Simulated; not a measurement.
# Te2O: structure types compared

Which of 2 starting structures gives the lowest energy for Te2O? Each is relaxed alike.

Computed with an electronic-structure code (DFT PBE, scalar-relativistic, plane waves, PAW, unless a step's input says otherwise).

### 1 Starting point

The structure is hexagonal, space group P6/mmm (No. 191). The conventional cell has a = 4.190 Å, b = 4.190 Å, c = 4.524 Å, α = 90.00°, β = 90.00°, γ = 120.00°. Te (site symmetry -6m2) has 3 Te at 2.42 Å as nearest neighbours. Around O (site symmetry 6/mmm) lie 12 Te at 3.31 Å.

As a file:

```
Te O
1.0
     4.18961    0.00000    0.00000
    -2.09481    3.62831    0.00000
     0.00000    0.00000    4.52367
Te O
2 1
Direct
  0.33333 0.66667 0.50000
  0.66667 0.33333 0.50000
  0.00000 0.00000 0.00000
```

This is candidate A: AlB2 type (P6/mmm, No. 191).

### 2 Probe: one point at the start (candidate A)

input.yaml reads:

```yaml
crystal:
  lattice:
    - [4.1896130191, 0.0, 0.0]
    - [-2.0948065095, 3.6283113066, 0.0]
    - [0.0, 0.0, 4.5236685422]
  atoms:
    - { symbol: Te, position: [0.3333333333, 0.6666666667, 0.5] }
    - { symbol: Te, position: [0.6666666667, 0.3333333333, 0.5] }
    - { symbol: O, position: [0.0, 0.0, 0.0] }
basis:
  ecutwfc: 420
kpoints:
  mp_grid: { grid: [6, 6, 4] }
hamiltonian:
  xc: pbe
scf:
  occupations: { method: gaussian, width: 0.1 }
  lower_state_search: "off"
output:
  forces: true
  stress: true
  eigenvalues: true
```

Command:

```
> dft run input.yaml --threads 1 --pin off --max-ram 2560MiB --backend cpu --events-out ev --progress --plain --runs-dir out
```

The log of the run, cut to the lines that bear on the results:

```text
[...]
SCF converged after 7 iterations
Free energy (F): -14518.405358 eV
[...]
E sigma→0 (E₀):  -14518.395233 eV
Entropy (-TS):   -0.020250 eV (-6.750 meV/atom)
Fermi energy:    9.217180 eV
[...]
--- Forces (eV/Å), atoms counted from 1 ---
  atom   1  Te     0.00000000     0.00000000     0.00000000
  atom   2  Te     0.00000000    -0.00000000     0.00000000
  atom   3  O      0.00000000     0.00000000     0.00000000
[...]
--- Stress (GPa, compression-positive) ---
       55.976046      -0.000000       0.000000
       -0.000000      55.976046       0.000000
        0.000000       0.000000     -12.641849
  P = ⅓ Tr σ = 33.1034 GPa (331.034 kbar)
--- Band table (eV; the first three rows and the last of 21) ---
  k-point 0: bands = ["-29.3163", "-29.3163", "-29.0570", "-29.0128", "-29.0128", "-28.9824", "-28.9824", "-28.7672", "-28.7672", "-28.6411", "-7.5657", "-5.7365", "3.3723", "3.4664", "3.4664", "4.1752", "7.8813", "7.8813", "9.2779", "10.3999", "10.3999", "12.1681", "13.1898"]
[...]
```

Run time: 2.1 s. Hardware: 1 thread of Arm Neoverse V1, shared host; peak memory 0.32 GiB.

From the probe: pressure 33.1 GPa, largest force 0.00 eV/Å, gap on this mesh none (metal). Stress or forces are large, so a loose relaxation on a coarse mesh comes first.

### 3 Coarse relaxation (candidate A)

Edit input.yaml of step 2 so:

```diff
@@ -22 +22,6 @@
   eigenvalues: true
+relax:
+  adjacent_minimum: "off"
+  f_tol: 0.04
+  max_steps: 70
+  cell: { stress_tol: 0.4 }
```

Command:

```
> dft run input.yaml --threads 1 --pin off --max-ram 2560MiB --backend cpu --events-out ev --progress --plain --runs-dir out
```

The log of the run:

```text
Warning: RAYON_NUM_THREADS=1 ignored (pool sized by the plan → 1); use --threads N
Engine: dft, aarch64-unknown-linux-gnu
Pseudopotentials: kind: paw
Pseudopotential: Te, paw, valence charge 16, recommended cutoff 420 eV (normal), Te.paw
Pseudopotential: O, paw, valence charge 6, recommended cutoff 420 eV (normal), O.paw
Functional definition: PBE
  parameter kappa = 0.804
  parameter beta = 0.06672455060314922
  exchange = pbe_x(kappa = kappa, mu = beta*pi^2/3)
  correlation = pbe_c(beta = beta)
Crystal: 3 atoms, lattice volume = 68.765 Å³
Basis set: ecut = 420 eV, 1317 PW (Γ), exchange–correlation on 60×60×64 points (8 copies of the dense FFT grid, shifted against one another)
Bands: 23, of which v1, the nominal top of the filled ones, is band 19 counted from 1 (18 counted from 0)
Symmetry: 24 space group operations
Space group: P6/mmm (ITA 191), of the structure as read, at distance tolerance 4.1e-5 Å
k-points: 21 of 144
Non-local potential: Te, projectors of the file, l = 0: 2, l = 1: 2, l = 2: 2, l = 3: 2
Non-local potential: O, projectors of the file, l = 0: 2, l = 1: 2, l = 2: 1
PAW form: soft (Blöchl's): semilocal exchange-correlation on the pseudo side does not see the compensation charge
PAW one-centre angular grid: Te, 590 points (default); XC on 64 Gauss nodes
PAW one-centre angular grid: O, 110 points (default); XC on 64 Gauss nodes
Initial density: superposition of atomic densities (neutral atoms: chi_scale 0, normalization atom), corrected by the library's trained network
Initial wavefunctions: pseudopotential atomic-orbital guess
Functional: x = pbe(κ = 0.804, μ = 0.2195149727645171), c = pbe(β = 0.06672455060314922)
SCF iter   1: F=—  HF=-14518.434984 eV  |F-HF|=—  |Δ(HF+E_count)|=         —  Δρ=1.31e-2  dr2=2.13e-1  ethr=1.77e-3  ⟨swp⟩=6.4  Hψ=2475  notcnv=0
preconditioner: auto → LDOS  [metal: Δε(μ)=0.078 eV  Ē_g=9.857 eV  σ=0.100 eV  W_gap=0.37  n_scr=20 (ndim 8)  ℏωp=19.0 eV  f_vac=0.052  D(μ)=3.00/eV (n_scr^D=22)  β→1.0]
SCF iter   2: F=—  HF=-14518.404578 eV  |F-HF|=—  |Δ(HF+E_count)|=   3.04e-2  Δρ=6.24e-3  dr2=1.19e-2  ethr=5.60e-4  ⟨swp⟩=2.0  Hψ=749  notcnv=0
SCF iter   3: F=—  HF=-14518.406387 eV  |F-HF|=—  |Δ(HF+E_count)|=   1.81e-3  Δρ=3.96e-3  dr2=1.01e-2  ethr=3.13e-5  ⟨swp⟩=2.0  Hψ=707  notcnv=0
SCF iter   4: F=—  HF=-14518.405370 eV  |F-HF|=—  |Δ(HF+E_count)|=   1.02e-3  Δρ=9.04e-4  dr2=5.38e-4  ethr=2.66e-5  ⟨swp⟩=1.0  Hψ=483  notcnv=0
SCF iter   5: F=—  HF=-14518.405380 eV  |F-HF|=—  |Δ(HF+E_count)|=   9.65e-6  Δρ=1.62e-4  dr2=2.19e-5  ethr=1.42e-6  ⟨swp⟩=1.6  Hψ=500  notcnv=0
SCF iter   6: F=—  HF=-14518.405358 eV  |F-HF|=—  |Δ(HF+E_count)|=   2.17e-5  Δρ=2.28e-5  dr2=3.81e-7  ethr=5.77e-8  ⟨swp⟩=2.0  Hψ=624  notcnv=0
SCF iter   7: F=-14518.405358 eV  HF=-14518.405358 eV  |F-HF|=1.20e-9  |Δ(HF+E_count)|=   8.21e-8  Δρ=7.53e-6  dr2=2.72e-8  ethr=2.63e-10  ⟨swp⟩=7.3  Hψ=2394  notcnv=0
SCF 1 converged in 7 iterations: F = -14518.405358 eV  dr2 = 2.72e-8
relax step   1: F+E_penalty+E_count = -14518.40535789 eV  Δ(F+E_penalty+E_count) = +0.000e0 eV  max|allowed force component| = 4.318e-17 eV/Å  Δτ_max = 0.0000 Å  P = +33.103 GPa  Ω = 68.765 Å³  (7 SCF iters, dr2 threshold 1.00e-7 eV, accepted)
Crystal: 3 atoms, lattice volume = 74.685 Å³
Basis set: ecut = 420 eV, 1509 PW (Γ), exchange–correlation on 60×60×64 points (8 copies of the dense FFT grid, shifted against one another)
Initial density: handed on by an earlier stage of this run
Initial wavefunctions: those handed on with the density
iter 1 solved again at ethr=7.39e-5 eV; its pass at ethr=3.10e-3 eV (dr2=2.81e-2 eV) is discarded
SCF iter   1: F=—  HF=-14520.290213 eV  |F-HF|=—  |Δ(HF+E_count)|=         —  Δρ=5.74e-3  dr2=2.82e-2  ethr=7.39e-5  ⟨swp⟩=1.2  Hψ=3324  notcnv=0
preconditioner: auto → LDOS  [metal: Δε(μ)=0.083 eV  Ē_g=9.284 eV  σ=0.100 eV  W_gap=0.41  n_scr=20 (ndim 8)  ℏωp=18.2 eV  f_vac=0.042  D(μ)=3.52/eV (n_scr^D=28)  β→1.0]
SCF iter   2: F=—  HF=-14520.286597 eV  |F-HF|=—  |Δ(HF+E_count)|=   3.62e-3  Δρ=2.07e-3  dr2=2.15e-3  ethr=7.39e-5  ⟨swp⟩=2.1  Hψ=673  notcnv=0
SCF iter   3: F=—  HF=-14520.286703 eV  |F-HF|=—  |Δ(HF+E_count)|=   1.06e-4  Δρ=8.42e-4  dr2=4.66e-4  ethr=5.66e-6  ⟨swp⟩=2.0  Hψ=811  notcnv=0
SCF iter   4: F=—  HF=-14520.286622 eV  |F-HF|=—  |Δ(HF+E_count)|=   8.06e-5  Δρ=2.42e-4  dr2=6.27e-5  ethr=1.23e-6  ⟨swp⟩=2.1  Hψ=877  notcnv=0
SCF iter   5: F=—  HF=-14520.286614 eV  |F-HF|=—  |Δ(HF+E_count)|=   8.40e-6  Δρ=4.44e-5  dr2=7.32e-7  ethr=1.65e-7  ⟨swp⟩=1.0  Hψ=484  notcnv=0
SCF iter   6: F=-14520.286614 eV  HF=-14520.286614 eV  |F-HF|=1.14e-7  |Δ(HF+E_count)|=   3.45e-7  Δρ=1.51e-5  dr2=1.78e-7  ethr=7.89e-10  ⟨swp⟩=7.5  Hψ=2180  notcnv=0
SCF 2 converged in 6 iterations: F = -14520.286614 eV  dr2 = 1.78e-7
relax step   2: F+E_penalty+E_count = -14520.28661422 eV  Δ(F+E_penalty+E_count) = -1.881e0 eV  max|allowed force component| = 4.318e-17 eV/Å  Δτ_max = 0.0000 Å  P = +16.512 GPa  Ω = 74.685 Å³  energy of the carried Pulay correction = -7.330e-3 eV  (6 SCF iters, dr2 threshold 3.00e-7 eV, accepted)
Crystal: 3 atoms, lattice volume = 77.297 Å³
Basis set: ecut = 420 eV, 1533 PW (Γ), exchange–correlation on 60×60×64 points (8 copies of the dense FFT grid, shifted against one another)
iter 1 solved again at ethr=3.22e-5 eV; its pass at ethr=3.10e-3 eV (dr2=1.22e-2 eV) is discarded
SCF iter   1: F=—  HF=-14521.394384 eV  |F-HF|=—  |Δ(HF+E_count)|=         —  Δρ=3.41e-3  dr2=1.25e-2  ethr=3.22e-5  ⟨swp⟩=1.3  Hψ=3210  notcnv=0
preconditioner: auto → LDOS  [metal: Δε(μ)=0.035 eV  Ē_g=8.887 eV  σ=0.100 eV  W_gap=0.20  n_scr=20 (ndim 8)  ℏωp=17.9 eV  f_vac=0.012  D(μ)=3.44/eV (n_scr^D=26)  β→1.0]
SCF iter   2: F=—  HF=-14521.393206 eV  |F-HF|=—  |Δ(HF+E_count)|=   1.18e-3  Δρ=1.90e-3  dr2=4.72e-3  ethr=3.22e-5  ⟨swp⟩=2.9  Hψ=906  notcnv=0
preconditioner: auto → Kerker (q_TF=auto, 2.424 Å⁻¹)  [metal: Δε(μ)=0.044 eV  Ē_g=8.891 eV  σ=0.100 eV  W_gap=0.24  n_scr=20 (ndim 8)  ℏωp=17.9 eV  f_vac=0.009  D(μ)=3.49/eV (n_scr^D=26)  β→0.5]
SCF iter   3: F=—  HF=-14521.393146 eV  |F-HF|=—  |Δ(HF+E_count)|=   6.00e-5  Δρ=2.70e-3  dr2=7.65e-3  ethr=1.24e-5  ⟨swp⟩=2.5  Hψ=732  notcnv=0
SCF iter   4: F=—  HF=-14521.392743 eV  |F-HF|=—  |Δ(HF+E_count)|=   4.03e-4  Δρ=1.22e-3  dr2=1.49e-3  ethr=1.24e-5  ⟨swp⟩=1.0  Hψ=483  notcnv=0
SCF iter   5: F=—  HF=-14521.392729 eV  |F-HF|=—  |Δ(HF+E_count)|=   1.42e-5  Δρ=2.27e-4  dr2=5.40e-5  ethr=3.92e-6  ⟨swp⟩=1.0  Hψ=484  notcnv=0
SCF iter   6: F=—  HF=-14521.392752 eV  |F-HF|=—  |Δ(HF+E_count)|=   2.33e-5  Δρ=4.15e-5  dr2=2.52e-6  ethr=1.42e-7  ⟨swp⟩=2.2  Hψ=594  notcnv=0
SCF iter   7: F=-14521.392753 eV  HF=-14521.392753 eV  |F-HF|=3.11e-8  |Δ(HF+E_count)|=   1.20e-6  Δρ=1.47e-5  dr2=2.89e-7  ethr=7.89e-10  ⟨swp⟩=3.8  Hψ=2159  notcnv=0
SCF 3 converged in 7 iterations: F = -14521.392753 eV  dr2 = 2.89e-7
relax step   3: F+E_penalty+E_count = -14521.39275322 eV  Δ(F+E_penalty+E_count) = -1.106e0 eV  max|allowed force component| = 9.252e-17 eV/Å  Δτ_max = 0.0000 Å  P = +6.423 GPa  Ω = 77.297 Å³  energy of the carried Pulay correction = -1.049e-2 eV  (7 SCF iters, dr2 threshold 3.00e-7 eV, accepted)
[... from here on, the SCF cycles and remarks between the steps are left out ...]
relax step   4: F+E_penalty+E_count = -14521.87856177 eV  Δ(F+E_penalty+E_count) = -4.858e-1 eV  max|allowed force component| = 1.141e-16 eV/Å  Δτ_max = 0.0000 Å  P = +1.765 GPa  Ω = 76.931 Å³  energy of the carried Pulay correction = -1.020e-2 eV  (6 SCF iters, dr2 threshold 3.00e-7 eV, accepted)
relax step   5: F+E_penalty+E_count = -14522.17614350 eV  Δ(F+E_penalty+E_count) = -2.976e-1 eV  max|allowed force component| = 2.776e-17 eV/Å  Δτ_max = 0.0000 Å  P = -0.495 GPa  Ω = 74.788 Å³  energy of the carried Pulay correction = -7.838e-3 eV  (6 SCF iters, dr2 threshold 3.00e-7 eV, accepted)
relax step   6: F+E_penalty+E_count = -14522.44043866 eV  Δ(F+E_penalty+E_count) = -2.643e-1 eV  max|allowed force component| = 3.701e-17 eV/Å  Δτ_max = 0.0000 Å  P = -1.707 GPa  Ω = 71.562 Å³  energy of the carried Pulay correction = -4.068e-3 eV  (7 SCF iters, dr2 threshold 3.00e-7 eV, accepted)
relax step   7: F+E_penalty+E_count = -14522.74429502 eV  Δ(F+E_penalty+E_count) = -3.039e-1 eV  max|allowed force component| = 7.710e-18 eV/Å  Δτ_max = 0.0000 Å  P = -2.055 GPa  Ω = 67.997 Å³  energy of the carried Pulay correction = +3.262e-4 eV  (7 SCF iters, dr2 threshold 3.00e-7 eV, accepted)
relax step   8: F+E_penalty+E_count = -14522.89208104 eV  Δ(F+E_penalty+E_count) = -1.478e-1 eV  max|allowed force component| = 6.476e-17 eV/Å  Δτ_max = 0.0000 Å  P = -0.177 GPa  Ω = 64.051 Å³  energy of the carried Pulay correction = +5.487e-3 eV  (6 SCF iters, dr2 threshold 3.00e-7 eV, accepted)
relax step   9: F+E_penalty+E_count = -14522.98917719 eV  Δ(F+E_penalty+E_count) = -9.710e-2 eV  max|allowed force component| = 3.701e-17 eV/Å  Δτ_max = 0.0000 Å  P = +1.617 GPa  Ω = 64.051 Å³  stress off target by 2.58e0 GPa  SCF on the basis re-selected at this cell (its energy is not comparable with the rows above)  (7 SCF iters)
relax step  10: F+E_penalty+E_count = -14522.99432367 eV  Δ(F+E_penalty+E_count) = -5.146e-3 eV  max|allowed force component| = 1.850e-17 eV/Å  Δτ_max = 0.0000 Å  P = +1.412 GPa  Ω = 64.183 Å³  energy of the carried Pulay correction = -1.697e-4 eV  (6 SCF iters, dr2 threshold 3.00e-7 eV, accepted)
relax step  11: F+E_penalty+E_count = -14522.99900987 eV  Δ(F+E_penalty+E_count) = -4.686e-3 eV  max|allowed force component| = 2.313e-17 eV/Å  Δτ_max = 0.0000 Å  P = -0.188 GPa  Ω = 65.650 Å³  energy of the carried Pulay correction = -2.159e-3 eV  (6 SCF iters, dr2 threshold 3.00e-7 eV, accepted)
iter 1 solved again at ethr=5.35e-7 eV; its pass at ethr=3.10e-3 eV (dr2=2.03e-4 eV) is discarded
SCF iter   1: F=—  HF=-14523.000880 eV  |F-HF|=—  |Δ(HF+E_count)|=         —  Δρ=3.46e-4  dr2=6.12e-6  ethr=5.35e-7  ⟨swp⟩=2.9  Hψ=3508  notcnv=0
preconditioner: auto → Kerker (q_TF=auto, 2.491 Å⁻¹)  [metal: Δε(μ)=0.030 eV  Ē_g=8.912 eV  σ=0.100 eV  W_gap=0.17  n_scr=20 (ndim 8)  ℏωp=19.4 eV  f_vac=0.000  D(μ)=2.64/eV (n_scr^D=26)]
SCF iter   2: F=—  HF=-14523.001310 eV  |F-HF|=—  |Δ(HF+E_count)|=   4.29e-4  Δρ=1.71e-4  dr2=7.26e-7  ethr=1.61e-8  ⟨swp⟩=2.0  Hψ=655  notcnv=0
SCF iter   3: F=—  HF=-14523.001451 eV  |F-HF|=—  |Δ(HF+E_count)|=   1.42e-4  Δρ=2.76e-5  dr2=3.13e-8  ethr=1.91e-9  ⟨swp⟩=2.0  Hψ=673  notcnv=0
SCF iter   4: F=—  HF=-14523.001455 eV  |F-HF|=—  |Δ(HF+E_count)|=   3.42e-6  Δρ=2.87e-6  dr2=5.71e-9  ethr=8.23e-11  ⟨swp⟩=2.0  Hψ=672  notcnv=0
iter 5 did not close the SCF: its close was put off for the readings that it lacked (scf_convergence_deferred on its scf_iter line)
SCF iter   5: F=-14523.001455 eV  HF=-14523.001455 eV  |F-HF|=4.29e-10  |Δ(HF+E_count)|=   6.82e-9  Δρ=5.84e-7  dr2=2.44e-10  ethr=1.50e-11  ⟨swp⟩=2.0  Hψ=521  notcnv=0
SCF iter   6: F=-14523.001455 eV  HF=-14523.001455 eV  |F-HF|=1.82e-11  |Δ(HF+E_count)|=  4.40e-10  Δρ=2.26e-7  dr2=3.71e-11  ethr=1.00e-12  ⟨swp⟩=3.0  Hψ=1597  notcnv=0
SCF 12 converged in 6 iterations: F = -14523.001455 eV  dr2 = 3.71e-11
relax step  12: F+E_penalty+E_count = -14523.00145476 eV  Δ(F+E_penalty+E_count) = -2.445e-3 eV  max|allowed force component| = 1.696e-17 eV/Å  Δτ_max = 0.0000 Å  P = -0.138 GPa  Ω = 65.650 Å³  stress off target by 2.15e-1 GPa  SCF on the basis re-selected at this cell (its energy is not comparable with the rows above)  (6 SCF iters)
basis re-selected at this cell: Δ(F+E_penalty+E_count) = -2.445e-3 eV, ΔP = +0.050 GPa vs the last step (what re-selecting the basis moved, of the pressure what is left beyond the Pulay correction that the steps carried, after the strain that the cell walked since its last selection, with what the two solves' SCF thresholds leave and, on support functions, any second-order correction that the steps lacked; it is no measure of the basis error at this ecutwfc). This SCF's stress stands 2.15e-1 GPa from its target on what of the cell is left free (relax.cell.stress_tol is 4.00e-1 GPa) and its largest allowed force component is 1.70e-17 eV/Å (relax.f_tol is 4.00e-2 eV/Å): within both
SCF converged after 6 iterations
Free energy (F): -14523.001455 eV
Harris-Foulkes:  -14523.001455 eV  (|F-HF|=1.82e-11)
Internal energy: -14522.988270 eV  (E = F + TS)
E sigma→0 (E₀):  -14522.994862 eV
Entropy (-TS):   -0.013185 eV (-4.395 meV/atom)
Fermi energy:    9.958046 eV
--- Per-component energies (eV) ---
  E_band       = -483.876333
  E_kinetic    = 529.211360
  E_local      = -2431.944826  (includes V_loc(G=0)·N_el)
  E_nonlocal   = -572.767885
  E_hartree    = 1541.729249
  E_xc         = -320.520781
  E_vxc        = -299.826610  (∫ρ·V_xc dr)
  E_paw        = -9480.189964  (= ΣΔE_a)
  E_vpaw       = -792.008868  (= ΣTr[D̂ρ^β])
  E_aug_tail   = 0.001910  (compensation charges beyond the density's cutoff)
  E_ewald      = -3788.507335
  E_smearing   = -0.013185  (= −TS)
  E_closure    = 0.000000  (closes the sum)
  Σ components = -14523.001455   (vs F -14523.001455, Δ=0.00e0)
--- Forces (eV/Å), atoms counted from 1 ---
  atom   1  Te    -0.00000000     0.00000000     0.00000000
  atom   2  Te     0.00000000     0.00000000     0.00000000
  atom   3  O      0.00000000    -0.00000000     0.00000000
  max |Σ_I F_I| component: 4.63e-18 eV/Å
--- Stress (GPa, compression-positive) ---
       -0.098812      -0.000000       0.000000
        0.000000      -0.098812       0.000000
        0.000000       0.000000      -0.215429
  P = ⅓ Tr σ = -0.1377 GPa (-1.377 kbar)
--- Band table (eV; the first three rows and the last of 21) ---
  k-point 0: bands = ["-27.9025", "-27.9025", "-27.8380", "-27.8273", "-27.8273", "-27.7917", "-27.7917", "-27.7526", "-27.7512", "-27.7512", "-6.0112", "-3.8904", "0.3673", "4.8976", "4.8976", "7.3683", "7.3683", "9.5546", "11.5445", "12.0506", "12.0506", "14.6665", "16.0978"]
  k-point 1: bands = ["-27.9016", "-27.9016", "-27.8266", "-27.8266", "-27.8030", "-27.8022", "-27.8022", "-27.7600", "-27.7600", "-27.7162", "-5.6814", "-3.4754", "1.1506", "5.5041", "5.5041", "6.5051", "7.9750", "7.9750", "9.4889", "10.5540", "11.7453", "11.7453", "16.9343"]
  k-point 2: bands = ["-27.9007", "-27.9007", "-27.8258", "-27.8258", "-27.8127", "-27.8127", "-27.7688", "-27.7688", "-27.7679", "-27.6797", "-5.3588", "-2.7956", "2.4420", "3.8494", "6.2916", "6.2916", "7.3668", "8.6712", "8.9103", "8.9103", "11.0523", "11.0523", "14.4278"]
  k-point 20: bands = ["-27.9455", "-27.8784", "-27.8784", "-27.8172", "-27.7909", "-27.7909", "-27.7797", "-27.7644", "-27.7083", "-27.7083", "-5.3215", "-1.0069", "-1.0069", "4.8110", "4.8511", "4.8511", "9.1645", "9.5165", "9.5165", "10.2904", "10.2904", "13.7625", "15.1823"]
--- Relaxed structure (10 steps of the walk, 10 accepted, 2 SCFs on fresh bases) ---
  F+E_penalty+E_count = -14523.00145476 eV   max|allowed force component| = 1.696e-17 eV/Å   (the final SCF, on the basis selected at the relaxed cell)
  cell:  # Å, volume = 65.6496 Å³
    - [4.91490268138245, -3.386498261924574e-11, 0.0]
    - [-2.4574513406618967, 4.256430579222388, 0.0]
    - [0.0, 0.0, 3.1381325064851424]
  atoms:
    - { symbol: Te, position: [0.3333333333333333, 0.6666666666666666, 0.49999999999999994] }
    - { symbol: Te, position: [0.6666666666666666, 0.3333333333333333, 0.49999999999999994] }
    - { symbol: O, position: [-2.823347474430715e-34, -1.3307015210554442e-34, 0.0] }
```

Run time: 27 s. Hardware: 1 thread of Arm Neoverse V1, shared host; peak memory 0.34 GiB.

Relaxation path:

```csv
step,E - E(step 1) (eV/cell),largest force component (eV/Å),pressure (GPa),volume (Å³)
1,0.0000,0.0000,33.10,68.77
2,-1.8813,0.0000,16.51,74.69
3,-2.9874,0.0000,6.42,77.30
4,-3.4732,0.0000,1.77,76.93
5,-3.7708,0.0000,-0.49,74.79
6,-4.0351,0.0000,-1.71,71.56
7,-4.3389,0.0000,-2.06,68.00
8,-4.4867,0.0000,-0.18,64.05
9,-4.5838,0.0000,1.62,64.05
10,-4.5890,0.0000,1.41,64.18
11,-4.5937,0.0000,-0.19,65.65
12,-4.5961,0.0000,-0.14,65.65
```

Step 1 is the start. Steps 9, 12 each repeat the geometry before them on a plane-wave basis chosen anew, so the energy can jump there without any move.

|  | before | after | change |
| --- | --- | --- | --- |
| a (Å) | 4.190 | 4.915 | +17.3 % |
| b (Å) | 4.190 | 4.915 | +17.3 % |
| c (Å) | 4.524 | 3.138 | -30.6 % |
| volume (Å³/atom) | 22.92 | 21.88 | -4.5 % |
| shortest distance (Å) | 2.419 | 2.838 | +17.3 % |
| space group (0.01 Å) | P6/mmm | P6/mmm | same |

Forces and stress were held to the start's 24 operations: a distortion of lower symmetry was not tested.

### 4 Coarse relaxation (candidate A)

Edit input.yaml of step 3 so:

```diff
@@ -2,5 +2,5 @@
   lattice:
-    - [4.1896130191, 0.0, 0.0]
-    - [-2.0948065095, 3.6283113066, 0.0]
-    - [0.0, 0.0, 4.5236685422]
+    - [4.9149026814, 0.0, 0.0]
+    - [-2.4574513407, 4.2564305792, 0.0]
+    - [0.0, 0.0, 3.1381325065]
   atoms:
@@ -12,3 +12,3 @@
 kpoints:
-  mp_grid: { grid: [6, 6, 4] }
+  mp_grid: { grid: [6, 6, 6] }
 hamiltonian:
```

Command:

```
> dft run input.yaml --threads 1 --pin off --max-ram 2560MiB --backend cpu --events-out ev --progress --plain --runs-dir out
```

The log of the run, cut to the lines that bear on the results:

```text
Warning: RAYON_NUM_THREADS=1 ignored (pool sized by the plan → 1); use --threads N
[...]
Pseudopotentials: kind: paw
Pseudopotential: Te, paw, valence charge 16, recommended cutoff 420 eV (normal), Te.paw
Pseudopotential: O, paw, valence charge 6, recommended cutoff 420 eV (normal), O.paw
Functional definition: PBE
[...]
Crystal: 3 atoms, lattice volume = 65.650 Å³
[...]
  F+E_penalty+E_count = -14522.97185535 eV   max|allowed force component| = 5.860e-17 eV/Å   (the final SCF, on the basis selected at the relaxed cell)
  cell:  # Å, volume = 65.6496 Å³
    - [4.9149026813880745, 0.0, 0.0]
    - [-2.4574513406940373, 4.256430579210328, 0.0]
    - [0.0, 0.0, 3.1381325065]
  atoms:
    - { symbol: Te, position: [0.3333333333333333, 0.6666666666666666, 0.4999999999999999] }
    - { symbol: Te, position: [0.6666666666666666, 0.3333333333333333, 0.4999999999999999] }
    - { symbol: O, position: [0.0, 0.0, 0.0] }
```

Wall time 6.2 s (1 thread of Arm Neoverse V1, shared host); peak memory 0.34 GiB.

Relaxation path:

| step | energy from step 1 (eV/cell) | largest force component (eV/Å) | pressure (GPa) | volume (Å³) |
| --- | --- | --- | --- | --- |
| 1 | 0.0000 | 0.0000 | 0.15 | 65.65 |
| 2 | 0.0000 | 0.0000 | 0.15 | 65.65 |

Step 1 is the start. Step 2 repeats the geometry before it on a plane-wave basis chosen anew for that cell, so its energy need not be comparable with the rows above.

|  | before | after | change |
| --- | --- | --- | --- |
| a (Å) | 4.915 | 4.915 | 0.0 % |
| b (Å) | 4.915 | 4.915 | 0.0 % |
| c (Å) | 3.138 | 3.138 | 0.0 % |
| volume (Å³/atom) | 21.88 | 21.88 | 0.0 % |
| shortest distance (Å) | 2.838 | 2.838 | 0.0 % |
| space group (0.01 Å) | P6/mmm | P6/mmm | same |

The run keeps the 24 symmetry operations of the start, so it could not have lowered the symmetry.

[end of part 1 of 3]
